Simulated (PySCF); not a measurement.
**TaCp2(OMe)2: geometry**

Wanted: the geometry of TaCp2(OMe)2 (`C[O][Ta+2]12345678([O]C)(<-[cH]9[cH]->1[cH]->2[cH-]->3[cH]->49)<-[cH]1[cH]->5[cH]->6[cH-]->7[cH]->81`), by calculation.

The runs use PySCF 2.14.0; the level of theory stands in each step. All values are computed, except where a source is named. Atoms count from 0, in the outputs and in this text.

## (1) The starting structure

31 atoms, charge 0, multiplicity 2; geometry from: GFN1-xTB. The atoms were then displaced at random by about 0.03 Å, so the start is not that level's minimum.

Bonds of the start (Å): Ta0–C1 2.32, Ta0–C2 2.31, Ta0–C3 2.30, Ta0–C4 2.42, Ta0–C5 2.44, Ta0–C11 2.37, Ta0–C12 2.43, Ta0–C13 2.37, Ta0–C14 2.38, Ta0–C15 2.40, Ta0–O21 1.98, Ta0–O26 1.95, C1–C2 1.46, C1–C5 1.43, C1–H6 1.12, C2–C3 1.32, C2–H7 1.04, C3–C4 1.35, C3–H8 1.16, C4–C5 1.41, C4–H9 1.08, C5–H10 1.07, C11–C12 1.34, C11–C15 1.46, C11–H16 1.06, C12–C13 1.39, C12–H17 1.11, C13–C14 1.36, C13–H18 1.12, C14–C15 1.37 and more.

## (2) Geometry optimisation at PBE0-D3(BJ)/def2-SVP

The job: settings as JSON, then the geometry in Å.

```
{"job": {"xc": "PBE0", "basis": "def2-SVP", "d3": "d3bj", "grid": 1, "maxiter": 40, "shake": 0.03, "kind": "geom"}, "charge": 0, "multiplicity": 2}
Ta    -0.072720     0.175010    -0.057220
C      0.019890    -0.115580     2.241010
C     -1.189510    -0.755210     1.732380
C     -1.914550     0.268600     1.315640
C     -1.393250     1.499050     1.482420
C     -0.147440     1.297670     2.105580
H      0.921230    -0.601800     2.688720
H     -1.312130    -1.785400     1.829760
H     -3.039720     0.122270     1.059090
H     -1.840710     2.478860     1.356200
H      0.553470     2.033610     2.424810
C     -1.606350    -0.663870    -1.656920
C     -0.436760    -0.679980    -2.306130
C      0.077030     0.609200    -2.382030
C     -0.869070     1.454390    -1.901500
C     -1.947150     0.741900    -1.444430
H     -2.278350    -1.473950    -1.514160
H      0.144610    -1.588330    -2.566590
H      1.071810     0.868130    -2.821220
H     -0.898920     2.588080    -1.932320
H     -2.953990     1.082160    -1.170710
O      1.508070     1.366700    -0.146050
C      2.810840     1.097160     0.134000
H      2.869170     0.771670     1.238590
H      3.516360     1.876740     0.038470
H      3.103910     0.264160    -0.426410
O      1.187150    -1.306710     0.008570
C      1.047200    -2.597890     0.170060
H      1.181930    -2.930940     1.167130
H      1.730590    -3.139560    -0.514200
H     -0.004010    -2.966860    -0.159060
```

On the command line:

```
$ OMP_NUM_THREADS=1 python probes_run.py task.json out
```

One launch serves the whole session: the jobs run in the order shown.

Standard output:

```text
step   0  E = -673.23652209  max force = 0.174248
step   1  E = -673.30057239  max force = 0.027942
step   2  E = -673.30613584  max force = 0.011440
step   3  E = -673.30854970  max force = 0.009270
step   4  E = -673.30931968  max force = 0.005961
step   5  E = -673.30961720  max force = 0.004185
step   6  E = -673.30980886  max force = 0.002637
step   7  E = -673.31003288  max force = 0.002116
step   8  E = -673.31019484  max force = 0.002739
step   9  E = -673.31030659  max force = 0.001594
step  10  E = -673.31035745  max force = 0.000786
step  11  E = -673.31038414  max force = 0.000768
step  12  E = -673.31041024  max force = 0.001052
step  13  E = -673.31043821  max force = 0.000721
step  14  E = -673.31047842  max force = 0.001008
step  15  E = -673.31053362  max force = 0.001714
step  16  E = -673.31060092  max force = 0.002155
step  17  E = -673.31066245  max force = 0.001922
step  18  E = -673.31071254  max force = 0.001530
step  19  E = -673.31074898  max force = 0.001187
step  20  E = -673.31078769  max force = 0.001223
step  21  E = -673.31082345  max force = 0.001230
optimisation timeout
```

Run time: 68 min. Hardware: 1 thread of Arm Neoverse V2, shared host.

Relaxation path:

| step | energy from step 0 (eV) | largest force component (eV/Å) |
| --- | --- | --- |
| 0 | 0.0000 | 8.9602 |
| 1 | -1.7429 | 1.4368 |
| 2 | -1.8943 | 0.5883 |
| 3 | -1.9600 | 0.4767 |
| 4 | -1.9809 | 0.3065 |
| 5 | -1.9890 | 0.2152 |
| 6 | -1.9942 | 0.1356 |
| 7 | -2.0003 | 0.1088 |
| 8 | -2.0047 | 0.1408 |
| 9 | -2.0078 | 0.0820 |
| 10 | -2.0092 | 0.0404 |
| 11 | -2.0099 | 0.0395 |
| 12 | -2.0106 | 0.0541 |
| 13 | -2.0114 | 0.0371 |
| 14 | -2.0125 | 0.0518 |
| 15 | -2.0140 | 0.0881 |
| 16 | -2.0158 | 0.1108 |
| 17 | -2.0175 | 0.0988 |
| 18 | -2.0188 | 0.0787 |
| 19 | -2.0198 | 0.0610 |
| 20 | -2.0209 | 0.0629 |
| 21 | -2.0218 | 0.0632 |

Close pairs (by a distance rule), those that changed most:

| bond | before (Å) | after (Å) | change (Å) |
| --- | --- | --- | --- |
| Ta0–C1 | 2.318 | 2.455 | +0.137 |
| Ta0–C3 | 2.299 | 2.405 | +0.106 |
| Ta0–C11 | 2.370 | 2.470 | +0.101 |
| C2–C3 | 1.322 | 1.422 | +0.100 |
| Ta0–C2 | 2.305 | 2.398 | +0.093 |
| C3–C4 | 1.347 | 1.426 | +0.079 |
| C11–C12 | 1.338 | 1.415 | +0.078 |
| C3–H8 | 1.163 | 1.087 | -0.076 |

The end geometry:

| atom | x (Å) | y (Å) | z (Å) |
| --- | --- | --- | --- |
| Ta0 | -0.1349 | 0.2229 | -0.0808 |
| C1 | 0.0665 | -0.3147 | 2.3064 |
| C2 | -1.1511 | -0.8609 | 1.8015 |
| C3 | -1.9863 | 0.2364 | 1.4538 |
| C4 | -1.2750 | 1.4454 | 1.7079 |
| C5 | -0.0180 | 1.0886 | 2.2523 |
| H6 | 0.9399 | -0.8846 | 2.6188 |
| H7 | -1.4203 | -1.9149 | 1.7682 |
| H8 | -3.0126 | 0.1596 | 1.1046 |
| H9 | -1.6378 | 2.4587 | 1.5430 |
| H10 | 0.7834 | 1.7830 | 2.4976 |
| C11 | -1.7125 | -0.7368 | -1.7214 |
| C12 | -0.4557 | -0.6761 | -2.3697 |
| C13 | -0.0675 | 0.6740 | -2.4746 |
| C14 | -1.0847 | 1.4815 | -1.8927 |
| C15 | -2.1061 | 0.6027 | -1.4390 |
| H16 | -2.2808 | -1.6389 | -1.5001 |
| H17 | 0.1481 | -1.5307 | -2.6698 |
| H18 | 0.8833 | 1.0330 | -2.8616 |
| H19 | -1.0896 | 2.5685 | -1.8399 |
| H20 | -3.0506 | 0.9095 | -0.9968 |
| O21 | 1.4125 | 1.4495 | -0.1496 |
| C22 | 2.7426 | 1.2798 | 0.1950 |
| H23 | 2.9076 | 1.4435 | 1.2816 |
| H24 | 3.3717 | 2.0122 | -0.3437 |
| H25 | 3.0979 | 0.2607 | -0.0412 |
| O26 | 1.2878 | -1.1698 | -0.1617 |
| C27 | 1.1869 | -2.5399 | -0.0283 |
| H28 | 0.8807 | -2.8472 | 0.9935 |
| H29 | 2.1637 | -3.0163 | -0.2322 |
| H30 | 0.4495 | -2.9895 | -0.7272 |

The optimisation stopped before it met its thresholds, so this geometry is not quite a stationary point, and what follows inherits that.

| at the end point | value |
| --- | --- |
| point group (found at 0.08 Å tolerance) | C1 |
| rotational constants (GHz, main isotopes) | 0.703, 0.610, 0.540 |
| dipole moment (D) | 2.27 |
| ⟨S²⟩ | 0.753 |

## (3) Outcome

| quantity | value |
| --- | --- |
| point group | C1 |
| rotational constants (main isotopes) | 0.70, 0.61, 0.54 GHz |

The start was shaken at random, so part of the energy gained undoes that. Relaxing lowered the energy by 2.022 eV in 21 steps; the close pair that moved most is Ta0–C1, from 2.318 to 2.455 Å. No frequency check was run at this level, so the end point may be a saddle.
